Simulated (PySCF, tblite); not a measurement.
# C4H9BrO2Si: geometry, infrared bands and NMR shifts

What infrared bands and NMR shifts should C4H9BrO2Si (`CO[C@H]([SiH2]Br)C(C)=O`) show?

Programs: tblite 0.8.0 and PySCF 2.14.0, with density-fitted response routines of our own. Each step states its level of theory. These are calculated values for one molecule in the gas phase, unless marked as measured. Atoms count from 0, in the outputs and in this text.

## Step 1: Starting geometry

17 atoms, charge 0, multiplicity 1; geometry from: force field or distance geometry start.

Bonds of the start (Å): C0–O1 1.38, O1–C2 1.41, C2–Si3 1.89, Si3–Br4 2.24, C2–C5 1.46, C5–C6 1.51, C5–O7 1.25, C0–H8 1.10, C0–H9 1.10, C0–H10 1.12, C2–H11 1.10, Si3–H12 1.45, Si3–H13 1.46, C6–H14 1.11, C6–H15 1.10, C6–H16 1.12.

## Step 2: Relaxing the molecule with GFN2-xTB

Job settings and geometry (Å):

```
{"job": {"kind": "relax", "xc": "GFN2-xTB", "basis": "xTB"}, "charge": 0, "multiplicity": 1}
C     -1.622200    -1.441800    -0.040200
O     -0.625800    -0.571400    -0.424000
C     -0.188700     0.208900     0.662600
Si    -0.612200     2.006500     0.283200
Br    -2.067600     2.042600    -1.420100
C      1.253600     0.142300     0.910500
C      2.185400    -0.701800     0.077300
O      1.727800     0.812000     1.846900
H     -1.346700    -2.146600     0.761900
H     -1.922400    -2.030200    -0.920200
H     -2.539500    -0.903600     0.317700
H     -0.789000    -0.062600     1.542000
H      0.610700     2.714300    -0.022300
H     -1.183500     2.584600     1.499100
H      1.574100    -1.511200    -0.373800
H      3.006300    -1.085300     0.701100
H      2.532700    -0.044700    -0.762300
```

On the command line:

```
> OMP_NUM_THREADS=1 python probes_run.py task.json out
```

One launch serves the whole session: the jobs run in the order shown.

What it wrote:

```text
step      E/eV     max force
  0    -737.87415    3.124
  1    -737.99168    2.876
  2    -738.07304    0.640
  3    -738.10878    0.524
  4    -738.14057    0.373
  5    -738.15481    0.321
  6    -738.16865    0.278
  7    -738.17735    0.301
  8    -738.18568    0.209
  9    -738.19021    0.133
 10    -738.19262    0.117
 11    -738.19406    0.098
 12    -738.19550    0.094
 13    -738.19689    0.098
 14    -738.19814    0.103
 15    -738.19922    0.074
 16    -738.20021    0.085
 17    -738.20105    0.088
 18    -738.20172    0.082
 19    -738.20225    0.069
 20    -738.20269    0.047
 21    -738.20309    0.062
 22    -738.20350    0.067
 23    -738.20394    0.081
 24    -738.20442    0.061
 25    -738.20488    0.067
 26    -738.20531    0.059
 27    -738.20576    0.072
 28    -738.20632    0.085
 29    -738.20700    0.068
 30    -738.20768    0.069
 31    -738.20829    0.060
 32    -738.20889    0.056
 33    -738.20957    0.062
 34    -738.21028    0.078
 35    -738.21091    0.061
 36    -738.21147    0.055
 37    -738.21211    0.058
 38    -738.21303    0.090
 39    -738.21439    0.128
 40    -738.21610    0.127
 41    -738.21789    0.093
 42    -738.21976    0.115
 43    -738.22192    0.162
 44    -738.22438    0.193
 45    -738.22597    0.279
 46    -738.23006    0.221
 47    -738.23413    0.117
 48    -738.23810    0.122
 49    -738.24084    0.130
 50    -738.24354    0.138
 51    -738.24737    0.193
 52    -738.25093    0.201
 53    -738.25683    0.175
 54    -738.26018    0.119
 55    -738.26161    0.092
 56    -738.26267    0.125
 57    -738.26439    0.116
 58    -738.26622    0.147
 59    -738.26781    0.100
 60    -738.26900    0.115
 61    -738.27044    0.101
 62    -738.27232    0.126
 63    -738.27377    0.082
 64    -738.27460    0.085
 65    -738.27547    0.117
 66    -738.27629    0.072
 67    -738.27726    0.059
 68    -738.27803    0.065
 69    -738.27889    0.097
 70    -738.27976    0.080
 71    -738.28030    0.060
 72    -738.28065    0.041
 73    -738.28086    0.036
 74    -738.28106    0.026
 75    -738.28120    0.026
 76    -738.28139    0.027
 77    -738.28155    0.034
 78    -738.28173    0.042
 79    -738.28198    0.045
 80    -738.28236    0.048
 81    -738.28295    0.067
 82    -738.28358    0.075
 83    -738.28415    0.080
 84    -738.28455    0.039
 85    -738.28489    0.038
 86    -738.28519    0.048
 87    -738.28585    0.093
 88    -738.28653    0.105
 89    -738.28722    0.080
 90    -738.28785    0.052
 91    -738.28851    0.056
 92    -738.28929    0.111
 93    -738.29040    0.132
 94    -738.29177    0.138
 95    -738.29298    0.095
 96    -738.29381    0.128
 97    -738.29481    0.087
 98    -738.29551    0.087
 99    -738.29642    0.078
100    -738.29819    0.125
101    -738.29941    0.084
102    -738.30031    0.048
103    -738.30075    0.045
104    -738.30104    0.044
105    -738.30143    0.058
106    -738.30179    0.061
107    -738.30211    0.060
108    -738.30245    0.044
109    -738.30276    0.038
110    -738.30316    0.037
111    -738.30341    0.051
112    -738.30356    0.056
113    -738.30376    0.027
114    -738.30393    0.028
115    -738.30427    0.040
116    -738.30475    0.056
117    -738.30538    0.059
118    -738.30594    0.059
119    -738.30662    0.053
120    -738.30734    0.095
121    -738.30786    0.054
122    -738.30851    0.043
123    -738.30897    0.053
124    -738.30925    0.053
125    -738.30973    0.046
126    -738.31090    0.058
127    -738.31160    0.078
128    -738.31247    0.064
129    -738.31314    0.062
130    -738.31372    0.058
131    -738.31431    0.043
132    -738.31462    0.037
133    -738.31488    0.050
134    -738.31513    0.064
135    -738.31550    0.074
136    -738.31599    0.074
137    -738.31656    0.055
138    -738.31703    0.051
139    -738.31744    0.043
140    -738.31778    0.038
141    -738.31803    0.032
142    -738.31823    0.026
143    -738.31833    0.016
144    -738.31838    0.017
145    -738.31842    0.020
146    -738.31849    0.021
147    -738.31859    0.023
148    -738.31874    0.033
149    -738.31888    0.032
150    -738.31899    0.018
151    -738.31906    0.024
152    -738.31911    0.018
153    -738.31917    0.020
154    -738.31923    0.020
155    -738.31929    0.018
156    -738.31936    0.018
157    -738.31944    0.026
158    -738.31958    0.035
159    -738.31980    0.040
160    -738.32010    0.038
161    -738.32038    0.031
162    -738.32055    0.025
163    -738.32064    0.025
164    -738.32070    0.020
165    -738.32076    0.017
166    -738.32079    0.023
167    -738.32083    0.014
168    -738.32087    0.014
169    -738.32092    0.018
170    -738.32100    0.019
171    -738.32107    0.021
172    -738.32113    0.014
173    -738.32118    0.016
174    -738.32122    0.014
175    -738.32126    0.014
176    -738.32129    0.014
177    -738.32133    0.016
178    -738.32138    0.024
179    -738.32145    0.026
180    -738.32152    0.023
181    -738.32160    0.027
182    -738.32168    0.029
183    -738.32180    0.032
184    -738.32195    0.041
185    -738.32209    0.037
186    -738.32219    0.024
187    -738.32226    0.021
188    -738.32232    0.016
189    -738.32236    0.015
190    -738.32239    0.009
```

Along the way: (not every step is listed)

```tsv
step	energy from step 0 (eV)	largest force (eV/Å)
0	0.0000	3.1240
1	-0.1175	2.8762
2	-0.1989	0.6403
3	-0.2346	0.5240
4	-0.2664	0.3729
5	-0.2807	0.3210
6	-0.2945	0.2782
7	-0.3032	0.3015
8	-0.3115	0.2093
25	-0.3307	0.0666
42	-0.3456	0.1145
59	-0.3937	0.1003
76	-0.4072	0.0271
93	-0.4162	0.1315
110	-0.4290	0.0374
127	-0.4375	0.0779
144	-0.4442	0.0169
161	-0.4462	0.0310
178	-0.4472	0.0236
185	-0.4479	0.0368
186	-0.4480	0.0236
187	-0.4481	0.0214
188	-0.4482	0.0156
189	-0.4482	0.0146
190	-0.4482	0.0095
```

Close pairs (by a distance rule), those that changed most:

```tsv
bond	before (Å)	after (Å)	change (Å)
Si3–Br4	2.241	2.203	-0.037
C5–O7	1.245	1.210	-0.035
C6–H16	1.121	1.088	-0.034
C2–C5	1.465	1.496	+0.031
C0–O1	1.378	1.407	+0.029
C2–Si3	1.885	1.914	+0.029
C0–H10	1.122	1.096	-0.026
C6–H14	1.110	1.089	-0.021
```

The end geometry stands in the next job.

## Step 3: Infrared spectrum with GFN2-xTB

Job settings and geometry (Å):

```
{"job": {"kind": "ir", "xc": "GFN2-xTB", "basis": "xTB"}, "charge": 0, "multiplicity": 1}
C     -1.379977    -1.595284    -0.286662
O     -0.736754    -0.359839    -0.485142
C     -0.360427     0.307260     0.704146
Si    -0.401526     2.145843     0.173294
Br    -2.523357     2.640488    -0.154660
C      1.013545     0.012574     1.218074
C      1.946209    -0.665501     0.252749
O      1.347986     0.383447     2.320718
H     -0.743078    -2.297959     0.261504
H     -1.596783    -1.991972    -1.276604
H     -2.317638    -1.463698     0.265400
H     -1.090916     0.142406     1.506898
H      0.249138     2.255857    -1.121900
H      0.089419     3.034177     1.211329
H      1.706221    -1.727257     0.209827
H      2.974142    -0.551972     0.587237
H      1.816799    -0.256539    -0.746658
```

What it wrote:

```text
mode    cm-1     km/mol
  1      36.6      6.91
  2      43.3      2.75
  3      52.9      5.00
  4      80.9      9.63
  5     117.9      0.51
  6     132.1      4.44
  7     153.1      8.57
  8     174.5      7.63
  9     267.1     13.52
 10     360.0     16.52
 11     444.1     14.28
 12     470.0     66.77
 13     491.3     24.15
 14     530.6     35.81
 15     544.8      0.14
 16     594.8      3.97
 17     725.5    467.27
 18     736.5    182.17
 19     763.6     40.52
 20     859.4     57.05
 21     967.6     37.92
 22     990.3     21.19
 23    1001.9     51.16
 24    1087.5    144.59
 25    1104.5     63.71
 26    1135.6     11.52
 27    1175.4     13.82
 28    1208.2    140.91
 29    1279.9     14.58
 30    1369.0     42.35
 31    1407.9      0.56
 32    1443.1     11.02
 33    1453.4     10.40
 34    1467.2      6.90
 35    1486.3      2.80
 36    1740.1    312.23
 37    2353.3    224.95
 38    2373.6    174.24
 39    2878.8     45.02
 40    2920.6     43.29
 41    2939.8     39.94
 42    3012.9      5.26
 43    3032.1     11.73
 44    3035.0      6.36
 45    3051.7     13.95
```

The strongest bands and the atoms that carry them (share of the mass-weighted mode):

```tsv
cm⁻¹	km/mol	atoms
470	66.8	H13 30 %, H12 28 %, Si3 19 %
726	467.3	H12 47 %, H13 39 %, Si3 10 %
736	182.2	H12 49 %, H13 46 %
1088	144.6	H11 34 %, C2 17 %, O1 12 %
1208	140.9	C5 56 %, H11 13 %, H15 10 %
1740	312.2	C5 62 %, O7 37 %
2353	224.9	H12 94 %
2374	174.2	H13 94 %
```

## Step 4: NMR shieldings: PBE0/pcSseg-1

Settings changed since step 3:

```diff
@@ -1,2 +1,2 @@
-{"job": {"kind": "ir", "xc": "GFN2-xTB", "basis": "xTB"}, "charge": 0, "multiplicity": 1}
+{"job": {"kind": "nmr", "xc": "PBE0", "basis": "pcSseg-1"}, "charge": 0, "multiplicity": 1}
 C     -1.379977    -1.595284    -0.286662
```

With the program's defaults for keys left out, this is: GIAO PBE0/pcSseg-1 NMR shielding, non-relativistic, gas phase.

What it wrote:

```text
coarse grid: 67072 points
cycle   1  E = -3170.7019200693  dE = -1.809e-01  |g| = 1.132e+00  |ddm| = 3.755e+00
cycle   2  E = -3170.2646999999  dE =  4.372e-01  |g| = 1.790e+00  |ddm| = 2.609e+00
cycle   3  E = -3170.8469007056  dE = -5.822e-01  |g| = 3.845e-01  |ddm| = 2.137e+00
cycle   4  E = -3170.8710721126  dE = -2.417e-02  |g| = 1.325e-01  |ddm| = 3.741e-01
cycle   5  E = -3170.8740286473  dE = -2.957e-03  |g| = 4.087e-02  |ddm| = 1.391e-01
cycle   6  E = -3170.8742906600  dE = -2.620e-04  |g| = 9.053e-03  |ddm| = 3.838e-02
cycle   7  E = -3170.8743074338  dE = -1.677e-05  |g| = 1.865e-03  |ddm| = 9.078e-03
cycle   8  E = -3170.8743081461  dE = -7.123e-07  |g| = 4.211e-04  |ddm| = 2.014e-03
final grid: 140600 points
cycle   9  E = -3170.8742919119  dE =  5.791e-09  |g| = 7.338e-04  |ddm| = 2.077e-03
cycle  10  E = -3170.8742916345  dE =  2.773e-07  |g| = 1.445e-03  |ddm| = 1.687e-03
cycle  11  E = -3170.8742920043  dE = -3.697e-07  |g| = 1.069e-04  |ddm| = 1.170e-03
cycle  12  E = -3170.8742920063  dE = -2.075e-09  |g| = 1.044e-05  |ddm| = 9.037e-05
cycle  13  E = -3170.8742920064  dE = -2.456e-11  |g| = 5.153e-06  |ddm| = 1.456e-05
converged SCF energy = -3170.8742920064

GIAO shielding tensors (ppm)
atom      isotropic    diamagn.    paramagn.     s11        s22        s33       span
  0 C      123.516     245.483    -121.967     88.915     98.427    183.205     94.290
  1 O      308.617     400.068     -91.451    278.418    307.089    340.343     61.925
  2 C       95.585     254.108    -158.523     82.414     92.550    111.792     29.378
  3 Si     354.924     877.841    -522.917    319.683    361.209    383.882     64.200
  4 Br    2781.636    3124.765    -343.129   2608.776   2861.285   2874.847    266.070
  5 C      -28.835     251.497    -280.333   -103.723    -74.386     91.603    195.327
  6 C      157.773     252.550     -94.777    134.634    149.306    189.381     54.747
  7 O     -333.941     398.039    -731.980   -945.818   -400.372    344.366   1290.184
  8 H       28.290      30.839      -2.549     23.540     26.846     34.483     10.943
  9 H       27.669      29.483      -1.813     24.033     24.534     34.440     10.407
 10 H       28.227      29.710      -1.483     23.587     26.895     34.199     10.612
 11 H       27.956      32.885      -4.928     26.059     27.686     30.124      4.065
 12 H       26.671      28.564      -1.893     22.073     25.724     32.217     10.144
 13 H       26.572      27.750      -1.178     21.712     25.627     32.378     10.667
 14 H       29.560      30.500      -0.940     25.619     29.658     33.403      7.784
 15 H       29.783      29.036       0.746     26.538     27.406     35.404      8.865
 16 H       28.805      31.891      -3.085     24.859     30.486     31.072      6.213
```

It took 2 min on 1 thread of Intel Xeon at 2.50GHz, shared host; peak memory 1.1 GiB.

Shifts follow as δ = σ(reference) − σ, with reference shieldings (ppm) from runs at the same level and on the same kind of geometry: 1H TMS 31.72, 13C TMS 186.9, 29Si TMS 349.2, 17O H2O 336.1, 79Br HBr 2622. The references are single molecules in the gas phase, so shifts against H2O, NH3, PH3, H3PO4 or CFCl3 are not on the usual liquid scales and can be off by tens of ppm. Atoms listed in one row are averaged.

```tsv
atoms	environment	σ (ppm)	δ (ppm)	δ scaled to CDCl3
C5	ketone carbonyl carbon	-28.8	215.8	208.7
C2	sp3 CH bonded to O and Si, α to a carbonyl	95.6	91.3	87.2
C0	methyl carbon bonded to O	123.5	63.4	60.0
C6	methyl carbon α to a carbonyl	157.8	29.2	26.5
H13	hydrogen on a silicon bonded to C, Br	26.57	5.14	–
H12	hydrogen on a silicon bonded to C, Br	26.67	5.05	–
H11	hydrogen on an sp3 CH bonded to O and Si, α to a carbonyl	27.96	3.76	3.65
H8, H9, H10	hydrogen on a methyl carbon bonded to O	28.06	3.66	3.55
H14, H15, H16	hydrogen on a methyl carbon α to a carbonyl	29.38	2.33	2.31
O7	ketone oxygen	-333.9	670.0	–
O1	ether oxygen	308.6	27.5	–
Si3	silicon bonded to C, Br, 2 H	354.9	-5.8	–
Br4	bromine bonded to Si	2782	-160	–
```

The scaled column applies a straight-line fit of computed shieldings to shifts measured in CDCl3, with any fitted terms for Cl, Br or S neighbours (root-mean-square error 0.16 ppm for H, 1.9 ppm for C).

Charges from the same density, by scheme (e):

```tsv
atoms	Mulliken	IAO	Hirshfeld	ESP fit
C0	-0.03	-0.20	-0.04	-0.21
O1	-0.52	-0.39	-0.13	-0.27
C2	-0.22	-0.24	-0.05	-0.17
Si3	0.78	0.76	0.33	0.13
Br4	-0.36	-0.25	-0.11	-0.13
C5	0.13	0.37	0.15	0.73
C6	-0.25	-0.48	-0.13	-0.49
O7	-0.35	-0.43	-0.24	-0.55
```

Mayer bond orders: C0–O1 0.92, O1–C2 0.88, C2–Si3 0.81, Si3–Br4 0.95, C2–C5 0.95, C5–C6 1.00, C5–O7 1.99.

## Step 5: Summary of results

```
                                                              quantity                             value
                             strongest single infrared mode (GFN2-xTB)              726 cm⁻¹, 467 km/mol
                                          zero-point energy (GFN2-xTB)                     76.5 kcal/mol
                                13C shifts against TMS (PBE0/pcSseg-1)       215.8, 91.3, 63.4, 29.2 ppm
1H shifts against TMS (PBE0/pcSseg-1, means over atoms taken as alike)  5.14, 5.05, 3.76, 3.66, 2.33 ppm
                                17O shifts against H2O (PBE0/pcSseg-1)                   670.0, 27.5 ppm
                               29Si shifts against TMS (PBE0/pcSseg-1)                          -5.8 ppm
                               79Br shifts against HBr (PBE0/pcSseg-1)                          -160 ppm
```

What this shows: The optimisation took 190 steps and gained 0.448 eV; among the close pairs (by a distance rule), Si3–Br4 changed most, from 2.241 to 2.203 Å. No mode is imaginary among the 45: a minimum at this level. The strongest single mode, at 726 cm⁻¹, moves mainly H12 and H13. GFN2-xTB is a fitted tight-binding method: band positions and strengths are rough. Its intensities can rank the bands wrongly. The most deshielded carbon is C5 (ketone carbonyl carbon), at 215.8 ppm: the double bond to the heteroatom, with no lone-pair donor beside it, deshields it most. At PBE0/pcSseg-1: The largest span, 1290 ppm, is at O7, where the paramagnetic term is -732 ppm. Spin-orbit coupling is left out, which matters for shieldings and couplings at and beside the heavy atoms.
